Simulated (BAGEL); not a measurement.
# CH2ClNSi (SMILES N#C[SiH2]Cl): a chain of runs

Aim: a single-point energy (HF/6-31G*), then a single-point energy (NEVPT2(2,2)/6-31G*), then the energy (CASPT2(2,2)/6-31G*) of CH2ClNSi. 

The calculation is run with BAGEL 1.2.2.

1 further run of the same task is left out (set aside as unsound or not needed).

### 1 The structure to begin with

CH2ClNSi: 6 atoms, total charge 0, spin state singlet. SMILES: `N#C[SiH2]Cl`. The C2–Si3 distance was set to 4.244 Å, away from the relaxed value. At this shape a bond of the SMILES string is far longer than usual.

Bond lengths: N1–C2 1.152 Å, Si3–Cl4 2.034 Å, Si3–H5 1.475 Å, Si3–H6 1.475 Å. Angles: Cl4–Si3–H5 110.1°, Cl4–Si3–H6 110.1°, H5–Si3–H6 112.8°.

### 2 A single-point energy at HF/6-31G(d) (density fitting with svp-jkfit, spherical functions) (run 1)

Contents of input.json:

```json
{ "bagel": [

{
  "title": "molecule",
  "basis": "6-31gs.json",
  "df_basis": "svp-jkfit",
  "geometry": [
    { "atom": "N", "xyz": [     2.49719937,    -8.22240057,     3.20812568 ] },
    { "atom": "C", "xyz": [     1.91724243,    -6.26804581,     2.44656605 ] },
    { "atom": "Si", "xyz": [    -0.09902165,     0.98511423,    -0.31596221 ] },
    { "atom": "Cl", "xyz": [    -3.57309416,     0.73396963,    -1.94320537 ] },
    { "atom": "H", "xyz": [     1.79883030,     1.72437509,    -2.21834950 ] },
    { "atom": "H", "xyz": [    -0.18273652,     2.72687480,     1.85797873 ] }
  ]
},

{ "title": "hf" },

{ "title": "print", "file": "orbitals.molden", "orbitals": "true" }

]}
```

The basis set 6-31G* is read from a file made from the Basis Set Exchange's data (not shown).

Run with:

```bash
BAGEL_NUM_THREADS=1 BAGEL input.json > input.out
```

Standard output:

```text
* using 1 threads per process

  ===============================================================
  ===============================================================

  *** Geometry ***

  { "atom" : "N", "xyz" : [      2.497199,     -8.222401,      3.208126 ] },
  { "atom" : "C", "xyz" : [      1.917242,     -6.268046,      2.446566 ] },
  { "atom" : "Si", "xyz" : [     -0.099022,      0.985114,     -0.315962 ] },
  { "atom" : "Cl", "xyz" : [     -3.573094,      0.733970,     -1.943205 ] },
  { "atom" : "H", "xyz" : [      1.798830,      1.724375,     -2.218349 ] },
  { "atom" : "H", "xyz" : [     -0.182737,      2.726875,      1.857979 ] },

  Number of auxiliary basis functions:      444

  Since a DF basis is specified, we compute 2- and 3-index integrals:
    o Being stored without compression. Storage requirement is 0.016 GB

  Number of basis functions:       68
  Number of electrons      :       46

    * METHOD: MOLECULE                             0.14

  *** RHF ***

  === Nuclear Repulsion ===
   140.5131782830

      * DIIS with orbital gradients will be used.

  === RHF iteration (6-31gs.json) ===
      0       -841.41102867          0.02284927           0.04
      1       -840.39012270          0.04745532           0.03
      2       -841.63091479          0.00888879           0.03
      3       -841.66768833          0.00351638           0.03
      4       -841.67743065          0.00143479           0.04
      5       -841.67947279          0.00049935           0.04
      6       -841.68003902          0.00023991           0.03
      7       -841.68007833          0.00003838           0.04
      8       -841.68008022          0.00001231           0.04
      9       -841.68008039          0.00000335           0.03
     10       -841.68008040          0.00000126           0.03
     11       -841.68008040          0.00000065           0.03
     12       -841.68008040          0.00000032           0.04
     13       -841.68008040          0.00000014           0.03
     14       -841.68008040          0.00000006           0.03
     15       -841.68008040          0.00000002           0.03
     16       -841.68008040          0.00000001           0.03
    * SCF iteration converged.

    * Permanent dipole moment:
           (    1.294994,    -5.673313,     2.023325) a.u.

    * METHOD: HF                                   0.71

    * METHOD: PRINT                                0.01

  ===============================================================
```

It took 1 s on 1 thread of Arm Neoverse V2, shared host; peak memory 0.15 GiB.

### 3 The energy at NEVPT2(2,2)/6-31G(d) (density fitting with svp-jkfit, spherical functions) (run 2)

Contents of input.json:

```json
{ "bagel" : [

{
  "title" : "molecule",
  "basis" : "6-31gs.json",
  "df_basis" : "svp-jkfit",
  "angstrom" : "false",
  "geometry" : [
    { "atom" : "N", "xyz" : [  2.49719937, -8.22240057,  3.20812568 ] },
    { "atom" : "C", "xyz" : [  1.91724243, -6.26804581,  2.44656605 ] },
    { "atom" : "Si", "xyz" : [ -0.09902165,  0.98511423, -0.31596221 ] },
    { "atom" : "Cl", "xyz" : [ -3.57309416,  0.73396963, -1.94320537 ] },
    { "atom" : "H", "xyz" : [  1.79883030,  1.72437509, -2.21834950 ] },
    { "atom" : "H", "xyz" : [ -0.18273652,  2.72687480,  1.85797873 ] }
  ]
},
{ "title" : "hf" },
{ "title" : "nevpt2", "nstate" : 1, "nact" : 2, "nclosed" : 22, "active" : [23, 24], "maxiter" : 200, "natocc" : "true", "ncore" : 12 },
{ "title" : "print", "file" : "orbitals.molden", "orbitals" : "true" }

]}
```

The basis set 6-31G* is read from a file made from the Basis Set Exchange's data (not shown).

Run with:

```bash
BAGEL_NUM_THREADS=1 BAGEL input.json > input.out
```

Standard output:

```text
* using 1 threads per process

  ===============================================================
  ===============================================================

  *** Geometry ***

  { "atom" : "N", "xyz" : [      2.497199,     -8.222401,      3.208126 ] },
  { "atom" : "C", "xyz" : [      1.917242,     -6.268046,      2.446566 ] },
  { "atom" : "Si", "xyz" : [     -0.099022,      0.985114,     -0.315962 ] },
  { "atom" : "Cl", "xyz" : [     -3.573094,      0.733970,     -1.943205 ] },
  { "atom" : "H", "xyz" : [      1.798830,      1.724375,     -2.218349 ] },
  { "atom" : "H", "xyz" : [     -0.182737,      2.726875,      1.857979 ] },

  Number of auxiliary basis functions:      444

[... 21 lines left out ...]
    * SCF iteration converged.
[... 1 line left out ...]
    * Permanent dipole moment:
[... 28 lines left out ...]
    * Second-order optimization converged. *

     guess   0:   closed 1.                   open ..

  === FCI iteration ===

      0  0      -841.61422365     1.06e-01      0.00
      1  0      -841.72887503     3.22e-02      0.00
      2  0 *    -841.75055875     9.29e-16      0.00

     * ci vector, state   0, <S^2> = 0.0000
       2.    -0.8028823560
       .2     0.5961375029

  === DF-NEVPT2 calculation ===

    * 3-index integral transformation done
    * assembly done

      NEVPT2 correlation energy:   -0.4578883293      0.07

          (+0)     -0.3835187107
          (+0)'    -0.0110260605
          (+1)     -0.0235705394
          (+1)'    -0.0000000000
          (+2)     -0.0000860390
          (-1)     -0.0393257869
          (-1)'     0.0000000000
          (-2)     -0.0003611927

      NEVPT2 total energy:       -842.2084470794

    * METHOD: NEVPT2                               3.04

    * METHOD: PRINT                                0.01

  ===============================================================
```

Run time: 4.2 s. Hardware: 1 thread of Arm Neoverse V2, shared host; peak memory 0.15 GiB.

### 4 A single-point energy at CASPT2(2,2)/6-31G(d) (density fitting with svp-jkfit, spherical functions) (run 3)

Contents of input.json:

```json
{ "bagel" : [

{
  "title" : "molecule",
  "basis" : "6-31gs.json",
  "df_basis" : "svp-jkfit",
  "geometry" : [
    { "atom" : "N", "xyz" : [     2.49719937,    -8.22240057,     3.20812568 ] },
    { "atom" : "C", "xyz" : [     1.91724243,    -6.26804581,     2.44656605 ] },
    { "atom" : "Si", "xyz" : [    -0.09902165,     0.98511423,    -0.31596221 ] },
    { "atom" : "Cl", "xyz" : [    -3.57309416,     0.73396963,    -1.94320537 ] },
    { "atom" : "H", "xyz" : [     1.79883030,     1.72437509,    -2.21834950 ] },
    { "atom" : "H", "xyz" : [    -0.18273652,     2.72687480,     1.85797873 ] }
  ]
},

{
  "title" : "hf"
},

{
  "title" : "casscf",
  "nstate" : 1,
  "nact" : 2,
  "nclosed" : 22,
  "active" : [23, 24],
  "maxiter" : 200,
  "natocc" : true
},

{
  "title" : "print",
  "file" : "orbitals.molden",
  "orbitals" : true
},

{
  "title" : "smith",
  "method" : "caspt2",
  "ms" : true,
  "xms" : true,
  "sssr" : true,
  "shift" : 0.2,
  "shift_imag" : true,
  "ncore" : 12
}

]}
```

The basis set 6-31G* is read from a file made from the Basis Set Exchange's data (not shown).

Run with:

```bash
BAGEL_NUM_THREADS=1 BAGEL input.json > input.out
```

Standard output:

```text
* using 1 threads per process

  ===============================================================
  ===============================================================

  *** Geometry ***

  { "atom" : "N", "xyz" : [      2.497199,     -8.222401,      3.208126 ] },
  { "atom" : "C", "xyz" : [      1.917242,     -6.268046,      2.446566 ] },
  { "atom" : "Si", "xyz" : [     -0.099022,      0.985114,     -0.315962 ] },
  { "atom" : "Cl", "xyz" : [     -3.573094,      0.733970,     -1.943205 ] },
  { "atom" : "H", "xyz" : [      1.798830,      1.724375,     -2.218349 ] },
  { "atom" : "H", "xyz" : [     -0.182737,      2.726875,      1.857979 ] },

  Number of auxiliary basis functions:      444

[... 21 lines left out ...]
    * SCF iteration converged.
[... 1 line left out ...]
    * Permanent dipole moment:
[... 27 lines left out ...]
    * Second-order optimization converged. *
[... 9 lines left out ...]
     * ci vector, state   0, <S^2> = 0.0000
[... 16 lines left out ...]
    * Zeroth order energy : state  0       -0.5238323223
[... 4 lines left out ...]
       #      aibj      arbs      arbi      airj      risj      airs      arst      rist         Etot      error   time
[... 2 lines left out ...]
       0  -0.38129  -0.00049  -0.04339  -0.02769  -0.00016  -0.01096  -0.00000  -0.00000   -0.4639770  0.0006870   0.03
       1  -0.38131  -0.00049  -0.04342  -0.02773  -0.00016  -0.01107  -0.00000  -0.00000   -0.4641894  0.0000834   0.02
       2  -0.38131  -0.00049  -0.04342  -0.02773  -0.00016  -0.01107  -0.00000  -0.00000   -0.4641926  0.0000106   0.03
       3  -0.38131  -0.00049  -0.04342  -0.02773  -0.00016  -0.01108  -0.00000  -0.00000   -0.4641926  0.0000015   0.03
       4  -0.38131  -0.00049  -0.04342  -0.02773  -0.00016  -0.01108   0.00000  -0.00000   -0.4641926  0.0000001   0.03

      ------------------------------------------------------------------------------------------------------------------

    * CASPT2 energy : state  0     -842.2187669445
        w/o shift correction       -842.2147513731
        reference weight              0.8380176838

    * METHOD: SMITH                                0.22

  ===============================================================
```

It took 4.2 s on 1 thread of Arm Neoverse V2, shared host; peak memory 0.15 GiB.

### 5 Outcome

| quantity | value |
| --- | --- |
| run 1, HF/6-31G*: total energy | -841.68008 Eh |
| run 1, HF/6-31G*: dipole moment | 15.66 D |
| run 1, HF/6-31G*: HOMO energy | -8.97 eV |
| run 1, HF/6-31G*: LUMO energy | -3.55 eV |
| run 1, HF/6-31G*: HOMO–LUMO gap | 5.42 eV |
| run 2, NEVPT2(2,2)/6-31G*: total energy | -842.20845 Eh |
| run 3, CASPT2(2,2)/6-31G*: total energy | -842.21877 Eh |

In words: One bond (run 1, HF/6-31G*) is far stretched, which a spin-restricted single reference describes badly; a broken-symmetry solution may lie lower.
